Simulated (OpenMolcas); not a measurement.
# C7H8 (cycloheptatriene): FNO-MP2/ANO-L-VDZP (RICD fitting, virtual fraction 0.6)

Aim: the energy of C7H8 (cycloheptatriene). 

The results are computed with OpenMolcas 26.06.

4 further runs of the same task are left out: 4 set aside as unsound or not needed.

## (1) The system as given

The species is C7H8 (15 atoms), meant as a singlet with charge 0. As SMILES, `C1=CC=CCC=C1`. Geometry: relaxed at GFN2-xTB.

Bond lengths: C1–C2 1.351 Å, C2–C3 1.436 Å, C3–C4 1.338 Å, C4–C5 1.495 Å, C5–C6 1.496 Å, C1–C7 1.435 Å, C6–C7 1.338 Å, C1–H8 1.083 Å, C2–H9 1.083 Å, C3–H10 1.083 Å, C4–H11 1.081 Å, C5–H12 1.088 Å, C5–H13 1.094 Å, C6–H14 1.082 Å, C7–H15 1.083 Å. Some angles: C1–C2–C3 124.6°, C2–C1–C7 124.6°, C2–C3–C4 124.7°, C3–C4–C5 121.2°, C4–C5–C6 103.9°, C5–C6–C7 121.2°, C1–C7–C6 124.7°, C1–C2–H9 118.5°, C3–C2–H9 116.3°, C2–C1–H8 118.5°.

## (2) The energy at FNO-MP2/ANO-L-VDZP (RICD fitting, virtual fraction 0.6)

The input, job.input:

```
&GATEWAY
 Coord
 15
 angstrom
 C       -0.827980      -0.064080       1.392350
 C        0.473590      -0.412190       1.494730
 C        1.309830      -0.778210       0.386650
 C        1.221320      -0.251130      -0.840490
 C        0.334040       0.920110      -1.118100
 C       -1.047120       0.354740      -1.018700
 C       -1.563560      -0.010270       0.160820
 H       -1.404630       0.050810       2.301950
 H        0.891280      -0.563820       2.482550
 H        2.038960      -1.555300       0.579710
 H        1.795330      -0.661440      -1.659530
 H        0.525420       1.348200      -2.099770
 H        0.478000       1.685140      -0.349460
 H       -1.622920       0.251260      -1.928340
 H       -2.601560      -0.313810       0.215620
 Basis=ANO-L-VDZP
 Group=NoSym
 RICD

&SEWARD

&SCF
 PrOrbitals=1 1

&MBPT2
 FNOMP2=0.6
 DoMP2
 Frozen=7
```

Run with:

```sh
$ export MOLCAS_MEM=1860
$ pymolcas job.input > job.log
```

The program printed:

```text
--- Start Module: gateway ---

                                              &GATEWAY

                       available to each process: 1.9 GB of memory, 1 thread

++    Symmetry information:
      ---------------------

                    Character Table for C1

                             E
                    a        1  x, y, xy, Rz, z, xz, Ry, yz, Rx, I
--

++    Basis set information:
      ----------------------

      Basis set label: C.ANO-L...3S2P1D.

      Electronic valence basis set:
      ------------------
      Associated Effective Charge   6.000000 au
      Associated Actual Charge      6.000000 au
      Nuclear Model: Point charge

      Shell  nPrim  nBasis  Cartesian Spherical Contaminant
         s      14       3        X
         p       9       2        X
         d       4       1                 X

      Basis set label: H.ANO-L...2S1P.

      Electronic valence basis set:
      ------------------
      Associated Effective Charge   1.000000 au
      Associated Actual Charge      1.000000 au
      Nuclear Model: Point charge

      Shell  nPrim  nBasis  Cartesian Spherical Contaminant
         s       8       2        X
         p       4       1        X
--

++    Molecular structure info:
      -------------------------

                    ************************************************
                    **** Cartesian Coordinates / bohr, angstrom ****
                    ************************************************

     Center  Label                x              y              z                     x              y              z
        1      C1              -1.564655      -0.121094       2.631160             -0.827980      -0.064080       1.392350
        2      C2               0.894955      -0.778926       2.824630              0.473590      -0.412190       1.494730
        3      C3               2.475220      -1.470604       0.730663              1.309830      -0.778210       0.386650
[... 11 lines of this table left out ...]
       15      H15             -4.916236      -0.593015       0.407463             -2.601560      -0.313810       0.215620

                    ***************************************
                    *    InterNuclear Distances / bohr    *
                    ***************************************

               1 C1            2 C2            3 C3            4 C4            5 C5            6 C6
    1 C1       0.000000
    2 C2       2.553402        0.000000
    3 C3       4.664082        2.712997        0.000000
    4 C4       5.738110        4.643612        2.529354        0.000000
[... 10 lines of this table left out ...]
   15 H15      4.049769        6.296603        7.450385        7.495738        6.524104        3.957968

               7 C7            8 H8            9 H9           10 H10          11 H11          12 H12
    7 C7       0.000000
    8 H8       4.058922        0.000000
    9 H9       6.470232        4.504367        0.000000
   10 H10      7.449629        7.883581        4.598291        0.000000
[... 4 lines of this table left out ...]
   15 H15      2.046307        4.597266        7.882992        9.103751        9.056832        7.995420

              13 H13          14 H14          15 H15
   13 H13      0.000000
   14 H14      5.657431        0.000000
   15 H15      7.019717        4.579850        0.000000

                    *******************************************
                    *    InterNuclear Distances / angstrom    *
                    *******************************************

               1 C1            2 C2            3 C3            4 C4            5 C5            6 C6
    1 C1       0.000000
    2 C2       1.351202        0.000000
    3 C3       2.468126        1.435656        0.000000
    4 C4       3.036477        2.457294        1.338477        0.000000
[... 10 lines of this table left out ...]
   15 H15      2.143046        3.332019        3.942574        3.966574        3.452407        2.094466

               7 C7            8 H8            9 H9           10 H10          11 H11          12 H12
    7 C7       0.000000
    8 H8       2.147889        0.000000
    9 H9       3.423899        2.383608        0.000000
   10 H10      3.942174        4.171812        2.433311        0.000000
[... 4 lines of this table left out ...]
   15 H15      1.082859        2.432768        4.171499        4.817498        4.792669        4.230994

              13 H13          14 H14          15 H15
   13 H13      0.000000
   14 H14      2.993783        0.000000
   15 H15      3.714674        2.423552        0.000000

                    **************************************
                    *    Valence Bond Angles / degree    *
                    **************************************
                          Atom centers                 Phi
                      2 C2       1 C1       7 C7       124.63
                      2 C2       1 C1       8 H8       118.46
                      7 C7       1 C1       8 H8       116.34
                      1 C1       2 C2       3 C3       124.63
                      1 C1       2 C2       9 H9       118.46
                      3 C3       2 C2       9 H9       116.33
                      2 C2       3 C3       4 C4       124.66
                      2 C2       3 C3      10 H10      115.95
[... 83 lines left out ...]
      Nuclear repulsion energy =  274.47285031
[... 43 lines left out ...]
++ Convergence information
                                   SCF        iterations: Energy and convergence statistics
[... 16 lines left out ...]
       Convergence after  12 Iterations
[... 3 lines left out ...]
 *                                             SCF/KS-DFT Program, Final results                                             *
 *                                                       Final Results                                                       *
[... 75 lines left out ...]

      LoProp Charges per center

                   C1       C2       C3       C4       C5       C6       C7       H8       H9       H10
      Nuclear      6.0000   6.0000   6.0000   6.0000   6.0000   6.0000   6.0000   1.0000   1.0000   1.0000
      Electronic  -6.1339  -6.1340  -6.1504  -6.0977  -6.2086  -6.0977  -6.1504  -0.8768  -0.8768  -0.8753

      Total       -0.1339  -0.1340  -0.1504  -0.0977  -0.2086  -0.0977  -0.1504   0.1232   0.1232   0.1247

                   H11      H12      H13      H14      H15
      Nuclear      1.0000   1.0000   1.0000   1.0000   1.0000
      Electronic  -0.8778  -0.8838  -0.8839  -0.8778  -0.8752

      Total        0.1222   0.1162   0.1161   0.1222   0.1248
--

++    Natural Bond Order analysis
      ---------------------------
      Based on LoProp computed density
      -------------------------------------------------------------------------------------
      Atom A       Atom B       Bond Order
      -------------------------------------------------------------------------------------
      NBO located      0.999 non-bonded electrons on atom C1
      NBO located      0.999 non-bonded electrons on atom C2
      NBO located      0.998 non-bonded electrons on atom C3
      NBO located      0.999 non-bonded electrons on atom C4
      NBO located      0.998 non-bonded electrons on atom C5
      NBO located      0.999 non-bonded electrons on atom C6
      NBO located      0.998 non-bonded electrons on atom C7
      The remaining   24.532 electrons are to be considered as diffuse
--

++    Molecular properties:
      ---------------------

      Charge (e):
                      =   -0.0000
      Dipole Moment (debye):
      Origin of the operator (angstrom)=   -0.0119   -0.0288    0.0546
                   X=  4.5113E-02               Y=  4.2141E-02               Z= -4.4123E-01           Total=  4.4553E-01
      Quadrupole Moment (debye*angstrom):
      Origin of the operator (angstrom)=   -0.0119   -0.0288    0.0546
                  XX= -4.1976E+01              XY= -9.2575E-01              XZ= -6.5127E-01              YY= -4.5681E+01
                  YZ= -1.5128E+00              ZZ= -3.8679E+01
      In traceless form (debye*angstrom)
                  XX=  2.0463E-01              XY= -1.3886E+00              XZ= -9.7690E-01              YY= -5.3539E+00
                  YZ= -2.2693E+00              ZZ=  5.1493E+00
--

--- Stop Module: scf /rc=_RC_ALL_IS_WELL_ ---
--- Module scf spent 6 seconds ---

--- Start Module: mbpt2 ---

                                               &MBPT2

                       available to each process: 1.9 GB of memory, 1 thread

WARNING!
Default frozen orbitals as non valence orbitals is overwritten by user input.
Default values:   7

      Cartesian coordinates in angstrom:
      -----------------------------------------------------
      No.  Label        X            Y            Z
      -----------------------------------------------------
       1   C1        -0.82798000  -0.06408000   1.39235000
       2   C2         0.47359000  -0.41219000   1.49473000
       3   C3         1.30983000  -0.77821000   0.38665000
[... 11 lines of this table left out ...]
      15   H15       -2.60156000  -0.31381000   0.21562000
      -----------------------------------------------------
      Nuclear repulsion energy =  274.47285031

      Contents of RUNFILE file:
      -------------------------

      Symmetry species                           1
                                                 a
      Number of basis functions                138
      Frozen occupied orbitals                   7
      Active occupied orbitals                  18
      Active external orbitals                 113
      Deleted external orbitals                  0

      Reference numbers of frozen occupied orbitals according to the original input sequence
      symmetry species 1                        1  2  3  4  5  6  7

      Energies of the active occupied orbitals

      symmetry species 1                    -1.143841     -1.043363     -1.042890     -0.904670     -0.858762
                                            -0.740185     -0.700913     -0.690843     -0.622231     -0.621787
                                            -0.595402     -0.532600     -0.529908     -0.510896     -0.488780
                                            -0.438589     -0.345220     -0.311210

      Energies of the active external orbitals

      symmetry species 1                     0.099248      0.103674      0.129223      0.137281      0.158643
                                             0.171736      0.207671      0.235693      0.267430      0.280250
                                             0.297230      0.303507      0.347262      0.367574      0.400305
                                             0.406139      0.427511      0.433555      0.446035      0.448462
[... 18 lines of this table left out ...]
                                             3.699190      3.809853      4.398817

      ********************************************************************************************************
      *                                               Results                                                *
      ********************************************************************************************************

-------------------------------------------------------
 Start FNO-MP2 section
-------------------------------------------------------

 NOs specified:  60% of the total virtual space
 ------------------------------------------------------
    Symm.     Trace     (Full Dmat)     (Partial Dmat)
 ------------------------------------------------------
       1               0.416500E-01      0.406856E-01
 ------------------------------------------------------
   Sum :               0.416500E-01      0.406856E-01
 ------------------------------------------------------

 Secondary orbitals after selection:  67
 Deleted orbitals after selection:    46

 Energies of the active virtual orbitals

 symmetry species 1                          0.120513      0.170427      0.325823      0.335370      0.384873
                                             0.412691      0.420326      0.448899      0.459432      0.477456
                                             0.479291      0.518024      0.519953      0.545610      0.556079
                                             0.577635      0.599342      0.605153      0.608580      0.627561
[... 9 lines of this table left out ...]
                                             2.291487      2.404733

-------------------------------------------------------
 End FNO-MP2 section
-------------------------------------------------------

       SCF energy                           =     -269.7476035846 a.u.
       Second-order correlation energy      =       -0.8410121651 a.u.
       ( Opposite-Spin contribution         =       -0.6155961454 )
       ( Same-Spin contribution             =       -0.2189702269 )
       ( Truncation error estimate          =       -0.0064457928 )

       Total energy                         =     -270.5886157497 a.u.

       Reference weight ( Cref**2 )         =        0.75004

::    Total MBPT2 energy                             -270.5886157497

       Zeroth-order energy (E0)             =       92.9564094333 a.u.

       Shanks-type energy S1(E)             =     -270.5905703609 a.u.

--- Stop Module: mbpt2 /rc=_RC_ALL_IS_WELL_ ---

.##################.
.# Happy landing! #.
.##################.

    Timing: Wall=12.55 User=12.01 System=0.49
```

It took 13 s on 1 thread of Arm Neoverse V2, shared host; peak memory 0.081 GiB.

## (3) Results

At FNO-MP2/ANO-L-VDZP (RICD fitting, virtual fraction 0.6), 7 core orbitals frozen:

| quantity | value |
| --- | --- |
| total energy | -270.58862 Eh |
| dipole moment (mean-field density) | 0.45 D |
| HOMO energy (Hartree–Fock orbitals) | -8.47 eV |
| LUMO energy (Hartree–Fock orbitals) | 2.70 eV |
| HOMO–LUMO gap (Hartree–Fock orbitals) | 11.17 eV |
| correlation energy (7 core orbitals frozen) | -841.0 mEh |
